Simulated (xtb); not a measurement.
**GFN2-xTB run of C2H8B2ClN (SMILES BNB(Cl)CC)**

What is the vertical singlet–triplet gap of C2H8B2ClN at GFN2-xTB? 

The calculation is run with xtb 6.7.1.

15 further runs of the same task are left out: 15 set aside as unsound or not needed.

## Step 1: The structure to begin with

C2H8B2ClN: 14 atoms, total charge 0, spin state singlet. As SMILES, `BNB(Cl)CC`. The coordinates come from a GFN2-xTB relaxation. This is one conformer, not always the lowest.

Bond lengths: B1–N2 1.408 Å, N2–B3 1.418 Å, B3–Cl4 1.735 Å, B3–C5 1.589 Å, C5–C6 1.538 Å, B1–H7 1.167 Å, B1–H8 1.170 Å, N2–H9 1.013 Å, C5–H10 1.090 Å, C5–H11 1.092 Å, C6–H12 1.088 Å, C6–H13 1.087 Å, C6–H14 1.088 Å. Some angles: B1–N2–B3 130.4°, N2–B3–Cl4 116.4°, N2–B3–C5 124.5°, Cl4–B3–C5 119.0°, B3–C5–C6 111.2°, B1–N2–H9 115.3°, B3–N2–H9 114.2°, N2–B1–H7 119.7°, N2–B1–H8 118.7°, B3–C5–H10 111.3°.

## Step 2: Energy and gradient at GFN2-xTB

in.coord reads:

```
$coord angs
     0.7479500    -2.0900900    -0.1736400  B
    -0.4413700    -1.5548700     0.3576500  N
    -0.7753000    -0.2205400     0.7034600  B
    -2.3902300     0.0467100     1.2771400  Cl
     0.2028300     1.0214700     0.5464000  C
     0.0669800     1.6631700    -0.8450700  C
     1.6604400    -1.3889800    -0.3684000  H
     0.7923000    -3.2348800    -0.4112800  H
    -1.1902700    -2.2214900     0.5015600  H
     1.2428600     0.7266400     0.6850200  H
    -0.0162000     1.7882500     1.2924800  H
     0.7249200     2.5249000    -0.9305300  H
     0.3304300     0.9466500    -1.6194100  H
    -0.9553400     1.9930500    -1.0153800  H
$end
```

Started as:

```sh
$ xtb in.coord --json --grad > out.txt
```

The program printed:

```text
* xtb version 6.7.1
[...]
          :  # basis functions                  38          :
[...]
          :  # electrons                        34          :
[...]
          :  Hamiltonian                  GFN2-xTB          :
[...]
          :  net charge                          0          :
          :  unpaired electrons                  0          :
[...]
   *** convergence criteria satisfied after 15 iterations ***
[...]
         ::                     SUMMARY                     ::
         :::::::::::::::::::::::::::::::::::::::::::::::::::::
         :: total energy             -18.390483318948 Eh    ::
         :: gradient norm              0.000333604100 Eh/a0 ::
         :: HOMO-LUMO gap              4.047996490381 eV    ::
         ::.................................................::
         :: SCC energy               -18.584599139092 Eh    ::
         :: -> isotropic ES            0.057141504312 Eh    ::
         :: -> anisotropic ES          0.006424786457 Eh    ::
         :: -> anisotropic XC          0.004144716489 Eh    ::
         :: -> dispersion             -0.008492411102 Eh    ::
         :: repulsion energy           0.194115820144 Eh    ::
         :: add. restraining           0.000000000000 Eh    ::
         :: total charge               0.000000000000 e     ::
         :::::::::::::::::::::::::::::::::::::::::::::::::::::
[...]
        17        2.0000           -0.4036477             -10.9838 (HOMO)
        18                         -0.2548865              -6.9358 (LUMO)
[...]
     #   Z          covCN         q      C6AA      α(0)
     1   5 B        2.723     0.248    17.707     7.051
     2   7 N        2.564    -0.278    27.217     7.748
     3   5 B        2.566     0.361    16.994     7.049
     4  17 Cl       0.853    -0.281   108.074    15.904
     5   6 C        3.726    -0.144    23.380     6.904
     6   6 C        3.750    -0.099    22.459     6.759
     7   1 H        0.940    -0.091     5.243     3.580
     8   1 H        0.939    -0.097     5.459     3.653
     9   1 H        0.860     0.179     1.218     1.729
    10   1 H        0.925     0.044     2.399     2.422
    11   1 H        0.924     0.045     2.383     2.414
    12   1 H        0.925     0.043     2.404     2.424
    13   1 H        0.925     0.034     2.535     2.490
    14   1 H        0.925     0.037     2.492     2.469
[...]
     #   Z sym  total        # sym  WBO       # sym  WBO       # sym  WBO
 ---------------------------------------------------------------------------
     1   5 B    3.317 --     2 N    1.288     8 H    0.976     7 H    0.974
     2   7 N    3.523 --     1 B    1.288     3 B    1.232     9 H    0.939
     3   5 B    3.378 --     2 N    1.232     4 Cl   1.032     5 C    1.012
     4  17 Cl   1.129 --     3 B    1.032
     5   6 C    3.989 --     3 B    1.012     6 C    0.994    11 H    0.973
                            10 H    0.971
     6   6 C    3.996 --     5 C    0.994    13 H    0.990    14 H    0.989
                            12 H    0.986
     7   1 H    0.992 --     1 B    0.974
     8   1 H    0.991 --     1 B    0.976
     9   1 H    0.968 --     2 N    0.939
    10   1 H    0.998 --     5 C    0.971
    11   1 H    0.998 --     5 C    0.973
[...]
molecular dipole:
                 x           y           z       tot (Debye)
 q only:        0.540      -0.228      -0.234
   full:        0.322      -0.229      -0.166       1.089
molecular quadrupole (traceless):
[...]
          | TOTAL ENERGY              -18.390483318948 Eh   |
          | GRADIENT NORM               0.000333604100 Eh/α |
          | HOMO-LUMO GAP               4.047996490381 eV   |
           -------------------------------------------------
[...]
```

Standard error:

```text
normal termination of xtb
```

It took 0.034 s on 1 thread of Intel Xeon 6975P-C (Granite Rapids), shared host.

## Step 3: The triplet, same level

detailed.inp reads:

```
$chrg 0
$spin 2
$end
```

struc.xyz reads:

```xyz
14

B      0.747950    -2.090090    -0.173640
N     -0.441370    -1.554870     0.357650
B     -0.775300    -0.220540     0.703460
Cl    -2.390230     0.046710     1.277140
C      0.202830     1.021470     0.546400
C      0.066980     1.663170    -0.845070
H      1.660440    -1.388980    -0.368400
H      0.792300    -3.234880    -0.411280
H     -1.190270    -2.221490     0.501560
H      1.242860     0.726640     0.685020
H     -0.016200     1.788250     1.292480
H      0.724920     2.524900    -0.930530
H      0.330430     0.946650    -1.619410
H     -0.955340     1.993050    -1.015380
```

Started as:

```sh
$ xtb -I detailed.inp --gfn2 --json --grad -- struc.xyz > struc.out
```

The program printed, shortened:

```text
* xtb version 6.7.1
[...]
          :  # basis functions                  38          :
[...]
          :  # electrons                        34          :
[...]
          :  Hamiltonian                  GFN2-xTB          :
[...]
          :  net charge                          0          :
          :  unpaired electrons                  2          :
[...]
   *** convergence criteria satisfied after 16 iterations ***
[...]
         ::                     SUMMARY                     ::
         :::::::::::::::::::::::::::::::::::::::::::::::::::::
         :: total energy             -18.224843884804 Eh    ::
         :: gradient norm              0.039226699467 Eh/a0 ::
         :: HOMO-LUMO gap              2.090932168145 eV    ::
         ::.................................................::
         :: SCC energy               -18.418959704948 Eh    ::
         :: -> isotropic ES            0.058213403840 Eh    ::
         :: -> anisotropic ES          0.005259500953 Eh    ::
         :: -> anisotropic XC          0.007359730737 Eh    ::
         :: -> dispersion             -0.008245961517 Eh    ::
         :: repulsion energy           0.194115820144 Eh    ::
         :: add. restraining           0.000000000000 Eh    ::
         :: total charge               0.000000000005 e     ::
         :::::::::::::::::::::::::::::::::::::::::::::::::::::
[...]
        18        1.0000           -0.2151019              -5.8532 (HOMO)
        19                         -0.1382616              -3.7623 (LUMO)
[...]
molecular dipole:
                 x           y           z       tot (Debye)
 q only:        0.626      -0.157      -0.319
   full:        0.473      -0.064      -0.269       1.393
molecular quadrupole (traceless):
[...]
          | TOTAL ENERGY              -18.224843884804 Eh   |
          | GRADIENT NORM               0.039226699467 Eh/α |
          | HOMO-LUMO GAP               2.090932168145 eV   |
           -------------------------------------------------
[...]
```

Standard error:

```text
normal termination of xtb
```

Wall time 0.034 s (1 thread of Intel Xeon 6975P-C (Granite Rapids), shared host).

## Step 4: Outcome

Level: GFN2-xTB.

```
                                        quantity          value
                           singlet: total energy   -18.39048 Eh
                          singlet: dipole moment         1.09 D
                            singlet: HOMO energy      -10.98 eV
                            singlet: LUMO energy       -6.94 eV
                          singlet: HOMO–LUMO gap        4.05 eV
                      singlet: dispersion energy  -22.30 kJ/mol
               singlet: largest force on an atom     0.009 eV/Å
         singlet: mean polarisability (D4 model)     72.6 bohr³
                           triplet: total energy   -18.22484 Eh
                          triplet: dipole moment         1.39 D
            triplet: HOMO energy (partly filled)       -5.85 eV
                            triplet: LUMO energy       -3.76 eV
                      triplet: dispersion energy  -21.65 kJ/mol
               triplet: largest force on an atom     1.036 eV/Å
         triplet: mean polarisability (D4 model)     71.6 bohr³
vertical energy of the triplet above the singlet       4.507 eV
```

What this shows: The method runs without spin polarisation, so open shells lack the exchange term that lowers high spin: such gaps come out too high and can have the wrong sign. At this shape the triplet lies 4.51 eV (435 kJ/mol) above the singlet. Mulliken charges (singlet) run from -0.28 on Cl4 to +0.36 on B3.
